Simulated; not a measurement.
**AcAs (zincblende): the equilibrium volume**

At what volume is AcAs (zincblende) free of pressure? The start comes from a prototype table, not from a measured structure.

Method: DFT PBE, scalar-relativistic, plane waves, PAW.

2 further runs of the same task are left out: 1 that didn't finish, 1 set aside as unsound or not needed.

## Step 1: Starting point

It takes space group F-43m (No. 216, cubic). The conventional cell has a = 7.164 Å, b = 7.164 Å, c = 7.164 Å, α = 90.00°, β = 90.00°, γ = 90.00°. Ac (site symmetry -43m) is surrounded by 4 As at 3.10 Å. As (site symmetry -43m) has 4 Ac at 3.10 Å as nearest neighbours.

As a file:

```
Ac As
1.0
     0.00000    3.58212    3.58212
     3.58212    0.00000    3.58212
     3.58212    3.58212    0.00000
Ac As
1 1
Direct
  0.00000 0.00000 0.00000
  0.25000 0.25000 0.25000
```

## Step 2: At the starting volume

Input file input.yaml:

```yaml
crystal:
  lattice:
    - [0.0, 3.5821220111, 3.5821220111]
    - [3.5821220111, 0.0, 3.5821220111]
    - [3.5821220111, 3.5821220111, 0.0]
  atoms:
    - { symbol: Ac, position: [0.0, 0.0, 0.0] }
    - { symbol: As, position: [0.25, 0.25, 0.25] }
basis:
  ecutwfc: 600
  ecutrho_ratio: 5
kpoints:
  mp_grid: { grid: [8, 8, 8] }
hamiltonian:
  xc: pbe
scf:
  occupations: { method: gaussian, width: 0.05 }
output:
  forces: true
  stress: true
  eigenvalues: true
```

Launch:

```sh
dft run input.yaml --threads 2 --pin off --max-ram 2662MiB --backend cpu --events-out ev --progress --plain --runs-dir out
```

Output, cut to the lines that bear on the results:

```text
Warning: RAYON_NUM_THREADS=2 ignored (pool sized by the plan → 2); use --threads N
[...]
Pseudopotentials: kind: paw
Pseudopotential: Ac, paw, valence charge 21, recommended cutoff 590 eV (normal), Ac.paw
Pseudopotential: As, paw, valence charge 15, recommended cutoff 420 eV (normal), As.paw
Functional definition: PBE
[...]
Crystal: 2 atoms, lattice volume = 91.929 Å³
Basis set: ecut = 600 eV, 3119 PW (Γ), exchange–correlation on 96×96×96 points (8 copies of the dense FFT grid, shifted against one another)
Bands: 22, of which v1, the nominal top of the filled ones, is band 18 counted from 1 (17 counted from 0)
Symmetry: 24 space group operations
Space group: F-43m (ITA 216), of the structure as read, at distance tolerance 4.5e-5 Å
k-points: 29 of 512 (time reversal used)
[...]
SCF iter   1: F=—  HF=-20893.461765 eV  |F-HF|=—  |Δ(HF+E_count)|=         —  Δρ=3.78e-2  dr2=1.88e0  ethr=3.10e-3  ⟨swp⟩=10.9  Hψ=4202  notcnv=0
[...]
SCF iter   7: F=-20892.773082 eV  HF=-20892.773082 eV  |F-HF|=5.10e-8  |Δ(HF+E_count)|=   3.35e-6  Δρ=9.49e-6  dr2=4.98e-8  ethr=2.78e-10  ⟨swp⟩=9.2  Hψ=4532  notcnv=0
[...]
SCF converged after 7 iterations
Free energy (F): -20892.773082 eV
[...]
E sigma→0 (E₀):  -20892.773082 eV
Fermi energy:    7.250456 eV
[...]
--- Forces (eV/Å), atoms counted from 1 ---
  atom   1  Ac     0.00000000     0.00000000    -0.00000000
  atom   2  As    -0.00000000    -0.00000000     0.00000000
[...]
--- Stress (GPa, compression-positive) ---
       -1.649177       0.000000      -0.000000
       -0.000000      -1.649177       0.000000
       -0.000000       0.000000      -1.649177
  P = ⅓ Tr σ = -1.6492 GPa (-16.492 kbar)
--- Band table (eV; the first three rows and the last of 29) ---
  k-point 0: bands = ["-67.3776", "-67.3776", "-67.3676", "-67.3676", "-67.3676", "-28.1124", "-26.7204", "-26.7204", "-26.7204", "-26.7149", "-26.7149", "-7.7723", "-7.7723", "-7.7723", "-2.2755", "5.6781", "5.6781", "5.6781", "7.7754", "9.8566", "9.8566", "11.3073"]
[...]
```

It took 9.9 s on 2 threads of an Arm CPU, shared host; peak memory 0.59 GiB.

Read off: volume 45.964 Å³/atom, pressure -1.65 GPa, mesh gap 1.05 eV.

## Step 3: Volume 45.459 Å³/atom

input.yaml: that of step 2 with these lines changed.

```diff
@@ -2,5 +2,5 @@
   lattice:
-    - [0.0, 3.5821220111, 3.5821220111]
-    - [3.5821220111, 0.0, 3.5821220111]
-    - [3.5821220111, 3.5821220111, 0.0]
+    - [0.0, 3.5689457034, 3.5689457034]
+    - [3.5689457034, 0.0, 3.5689457034]
+    - [3.5689457034, 3.5689457034, 0.0]
   atoms:
```

Launch:

```sh
dft run input.yaml --threads 2 --pin off --max-ram 2662MiB --backend cpu --events-out ev --progress --plain --runs-dir out
```

Output, cut to the lines that bear on the results:

```text
Warning: RAYON_NUM_THREADS=2 ignored (pool sized by the plan → 2); use --threads N
[...]
Pseudopotentials: kind: paw
Pseudopotential: Ac, paw, valence charge 21, recommended cutoff 590 eV (normal), Ac.paw
Pseudopotential: As, paw, valence charge 15, recommended cutoff 420 eV (normal), As.paw
Functional definition: PBE
[...]
Crystal: 2 atoms, lattice volume = 90.918 Å³
Basis set: ecut = 600 eV, 3071 PW (Γ), exchange–correlation on 96×96×96 points (8 copies of the dense FFT grid, shifted against one another)
Bands: 22, of which v1, the nominal top of the filled ones, is band 18 counted from 1 (17 counted from 0)
Symmetry: 24 space group operations
Space group: F-43m (ITA 216), of the structure as read, at distance tolerance 4.5e-5 Å
k-points: 29 of 512 (time reversal used)
[...]
SCF iter   1: F=—  HF=-20893.474197 eV  |F-HF|=—  |Δ(HF+E_count)|=         —  Δρ=3.81e-2  dr2=1.88e0  ethr=3.10e-3  ⟨swp⟩=10.8  Hψ=4170  notcnv=0
[...]
SCF iter   7: F=-20892.782374 eV  HF=-20892.782374 eV  |F-HF|=5.15e-8  |Δ(HF+E_count)|=   3.26e-6  Δρ=9.55e-6  dr2=4.99e-8  ethr=2.78e-10  ⟨swp⟩=9.1  Hψ=4495  notcnv=0
[...]
SCF converged after 7 iterations
Free energy (F): -20892.782374 eV
[...]
E sigma→0 (E₀):  -20892.782374 eV
Fermi energy:    7.370200 eV
[...]
--- Forces (eV/Å), atoms counted from 1 ---
  atom   1  Ac     0.00000000    -0.00000000     0.00000000
  atom   2  As    -0.00000000     0.00000000     0.00000000
[...]
--- Stress (GPa, compression-positive) ---
       -1.292687      -0.000000      -0.000000
        0.000000      -1.292687       0.000000
       -0.000000       0.000000      -1.292687
  P = ⅓ Tr σ = -1.2927 GPa (-12.927 kbar)
--- Band table (eV; the first three rows and the last of 29) ---
  k-point 0: bands = ["-67.2228", "-67.2228", "-67.2129", "-67.2129", "-67.2129", "-27.9638", "-26.6071", "-26.6071", "-26.6071", "-26.6015", "-26.6015", "-7.6298", "-7.6298", "-7.6298", "-2.1860", "5.7710", "5.7710", "5.7710", "7.8991", "9.9848", "9.9848", "11.4369"]
[...]
```

Wall time 10 s (2 threads of an Arm CPU, shared host); peak memory 0.59 GiB.

Read off: volume 45.459 Å³/atom, pressure -1.29 GPa, mesh gap 1.06 eV.

## Step 4: Next volume: 43.851 Å³/atom

input.yaml: that of step 3 with these lines changed.

```diff
@@ -2,5 +2,5 @@
   lattice:
-    - [0.0, 3.5689457034, 3.5689457034]
-    - [3.5689457034, 0.0, 3.5689457034]
-    - [3.5689457034, 3.5689457034, 0.0]
+    - [0.0, 3.5263467533, 3.5263467533]
+    - [3.5263467533, 0.0, 3.5263467533]
+    - [3.5263467533, 3.5263467533, 0.0]
   atoms:
```

Launch:

```sh
dft run input.yaml --threads 2 --pin off --max-ram 2662MiB --backend cpu --events-out ev --progress --plain --runs-dir out
```

Output:

```text
Warning: RAYON_NUM_THREADS=2 ignored (pool sized by the plan → 2); use --threads N
Engine: dft, aarch64-unknown-linux-gnu
Pseudopotentials: kind: paw
Pseudopotential: Ac, paw, valence charge 21, recommended cutoff 590 eV (normal), Ac.paw
Pseudopotential: As, paw, valence charge 15, recommended cutoff 420 eV (normal), As.paw
Functional definition: PBE
  parameter kappa = 0.804
  parameter beta = 0.06672455060314922
  exchange = pbe_x(kappa = kappa, mu = beta*pi^2/3)
  correlation = pbe_c(beta = beta)
Crystal: 2 atoms, lattice volume = 87.701 Å³
Basis set: ecut = 600 eV, 2891 PW (Γ), exchange–correlation on 90×90×90 points (8 copies of the dense FFT grid, shifted against one another)
Bands: 22, of which v1, the nominal top of the filled ones, is band 18 counted from 1 (17 counted from 0)
Symmetry: 24 space group operations
Space group: F-43m (ITA 216), of the structure as read, at distance tolerance 4.4e-5 Å
k-points: 29 of 512 (time reversal used)
Non-local potential: Ac, projectors of the file, l = 0: 3, l = 1: 3, l = 2: 3, l = 3: 3
Non-local potential: As, projectors of the file, l = 0: 2, l = 1: 2, l = 2: 3, l = 3: 1
PAW form: soft (Blöchl's): semilocal exchange-correlation on the pseudo side does not see the compensation charge
PAW one-centre angular grid: Ac, 590 points (default); XC on 64 Gauss nodes
PAW one-centre angular grid: As, 590 points (default); XC on 64 Gauss nodes
Initial density: superposition of atomic densities (chi_scale 0.1, normalization cell, long waves kept (reshape's long-wave potential 0.00 eV rms))
Initial wavefunctions: pseudopotential atomic-orbital guess
Functional: x = pbe(κ = 0.804, μ = 0.2195149727645171), c = pbe(β = 0.06672455060314922)
SCF iter   1: F=—  HF=-20893.498150 eV  |F-HF|=—  |Δ(HF+E_count)|=         —  Δρ=3.89e-2  dr2=1.88e0  ethr=3.10e-3  ⟨swp⟩=10.6  Hψ=4112  notcnv=0
preconditioner: auto → none  [insulator: Δε(μ)=1.032 eV  Ē_g=5.666 eV  σ=0.050 eV  W_gap=1.00  n_scr=14 (ndim 8)  ℏωp=11.2 eV  f_vac=0.021  D(μ)=0.00/eV (n_scr^D=0)  ε∞_Penn≈4.9]
SCF iter   2: F=—  HF=-20892.861860 eV  |F-HF|=—  |Δ(HF+E_count)|=   6.36e-1  Δρ=1.53e-2  dr2=2.82e-1  ethr=3.10e-3  ⟨swp⟩=4.8  Hψ=1599  notcnv=0
SCF iter   3: F=—  HF=-20892.802424 eV  |F-HF|=—  |Δ(HF+E_count)|=   5.94e-2  Δρ=6.89e-3  dr2=4.22e-2  ethr=7.84e-4  ⟨swp⟩=3.1  Hψ=990  notcnv=0
SCF iter   4: F=—  HF=-20892.795192 eV  |F-HF|=—  |Δ(HF+E_count)|=   7.23e-3  Δρ=1.41e-3  dr2=1.86e-3  ethr=1.17e-4  ⟨swp⟩=2.9  Hψ=1158  notcnv=0
SCF iter   5: F=—  HF=-20892.795757 eV  |F-HF|=—  |Δ(HF+E_count)|=   5.65e-4  Δρ=2.96e-4  dr2=4.18e-5  ethr=5.17e-6  ⟨swp⟩=2.0  Hψ=1006  notcnv=0
SCF iter   6: F=—  HF=-20892.795877 eV  |F-HF|=—  |Δ(HF+E_count)|=   1.20e-4  Δρ=9.80e-5  dr2=4.22e-6  ethr=1.16e-7  ⟨swp⟩=2.0  Hψ=994  notcnv=0
SCF iter   7: F=-20892.795880 eV  HF=-20892.795880 eV  |F-HF|=5.05e-8  |Δ(HF+E_count)|=   2.83e-6  Δρ=9.59e-6  dr2=4.67e-8  ethr=2.78e-10  ⟨swp⟩=9.3  Hψ=4520  notcnv=0
SCF 1 converged in 7 iterations: F = -20892.795880 eV  dr2 = 4.67e-8
SCF converged after 7 iterations
Free energy (F): -20892.795880 eV
Harris-Foulkes:  -20892.795880 eV  (|F-HF|=5.05e-8)
Internal energy: -20892.795880 eV  (E = F + TS)
E sigma→0 (E₀):  -20892.795880 eV
Fermi energy:    7.768804 eV
--- Per-component energies (eV) ---
  E_band       = -992.853482
  E_kinetic    = 498.889705
  E_local      = -6125.831289  (includes V_loc(G=0)·N_el)
  E_nonlocal   = -39.992564
  E_hartree    = 2590.231053
  E_xc         = -696.934789
  E_vxc        = -301.366947  (∫ρ·V_xc dr)
  E_paw        = -13486.180503  (= ΣΔE_a)
  E_vpaw       = -205.005390  (= ΣTr[D̂ρ^β])
  E_aug_tail   = 0.000648  (compensation charges beyond the density's cutoff)
  E_ewald      = -3632.978142
  E_smearing   = -0.000000  (= −TS)
  E_closure    = -0.000000  (closes the sum)
  Σ components = -20892.795880   (vs F -20892.795880, Δ=0.00e0)
--- Forces (eV/Å), atoms counted from 1 ---
  atom   1  Ac     0.00000000     0.00000000     0.00000000
  atom   2  As    -0.00000000     0.00000000     0.00000000
  max |Σ_I F_I| component: 1.49e-16 eV/Å
--- Stress (GPa, compression-positive) ---
       -0.013728      -0.000000      -0.000000
        0.000000      -0.013728       0.000000
        0.000000       0.000000      -0.013728
  P = ⅓ Tr σ = -0.0137 GPa (-0.137 kbar)
--- Band table (eV; the first three rows and the last of 29) ---
  k-point 0: bands = ["-66.7102", "-66.7102", "-66.7005", "-66.7005", "-66.7005", "-27.4725", "-26.2319", "-26.2319", "-26.2319", "-26.2256", "-26.2256", "-7.1584", "-7.1584", "-7.1584", "-1.8878", "6.0807", "6.0807", "6.0807", "8.3092", "10.4100", "10.4100", "11.8655"]
  k-point 1: bands = ["-66.7102", "-66.7102", "-66.7005", "-66.7005", "-66.7005", "-27.4721", "-26.2319", "-26.2319", "-26.2314", "-26.2256", "-26.2256", "-7.2099", "-7.1637", "-7.1637", "-1.7945", "5.9018", "6.1423", "6.1423", "8.7942", "10.2543", "10.2543", "11.7622"]
  k-point 2: bands = ["-66.7102", "-66.7102", "-66.7005", "-66.7005", "-66.7005", "-27.4712", "-26.2319", "-26.2319", "-26.2301", "-26.2256", "-26.2256", "-7.3280", "-7.1765", "-7.1765", "-1.5806", "5.7356", "6.2827", "6.2827", "9.6819", "10.1407", "10.1407", "11.6895"]
  k-point 28: bands = ["-66.7102", "-66.7102", "-66.7005", "-66.7005", "-66.7005", "-27.4692", "-26.2318", "-26.2318", "-26.2272", "-26.2256", "-26.2256", "-7.4659", "-7.2893", "-7.2484", "-1.0884", "5.9163", "6.1887", "7.2241", "8.7012", "10.1216", "11.2254", "11.4609"]
```

Wall time 9.2 s (2 threads of an Arm CPU, shared host); peak memory 0.56 GiB.

Result: volume 43.851 Å³/atom, pressure -0.01 GPa, gap on the mesh 1.09 eV.

## Step 5: The way to zero pressure

| step | level | mesh | relaxed | volume (Å³/atom) | pressure (GPa) |
| --- | --- | --- | --- | --- | --- |
| 2 | PBE | 8×8×8 | nothing | 45.964 | -1.65 |
| 3 | PBE | 8×8×8 | nothing | 45.459 | -1.29 |
| 4 | PBE | 8×8×8 | nothing | 43.851 | -0.01 |

How the cell compares, before and after:

| cell as typed | before | after | change |
| --- | --- | --- | --- |
| a (Å) | 5.066 | 4.987 | -1.6 % |
| b (Å) | 5.066 | 4.987 | -1.6 % |
| c (Å) | 5.066 | 4.987 | -1.6 % |
| volume (Å³/atom) | 45.964 | 43.851 | -4.6 % |
| shortest distance (Å) | 3.102 | 3.054 | -1.6 % |
| space group | F-43m | F-43m | same |

## Step 6: Summary of results

| quantity | value |
| --- | --- |
| volume | 43.851 Å³/atom |
| pressure | -0.01 GPa |
| conventional cell | a = 7.053 Å, b = 7.053 Å, c = 7.053 Å, α = 90.00°, β = 90.00°, γ = 90.00° |
| gap on the mesh | 1.09 eV |

From the first run shown, the volume went from 45.96 to 43.85 Å³/atom (-4.6 %) in 3 runs, where the pressure is zero within 0.01 GPa. Spin–orbit coupling is left out, though the cell holds Ac; in elements this heavy it can shift levels and gaps by tenths of an eV.

The gaps are Kohn-Sham values of a semilocal functional, not quasiparticle or optical gaps. Such gaps usually fall short of the measured ones.
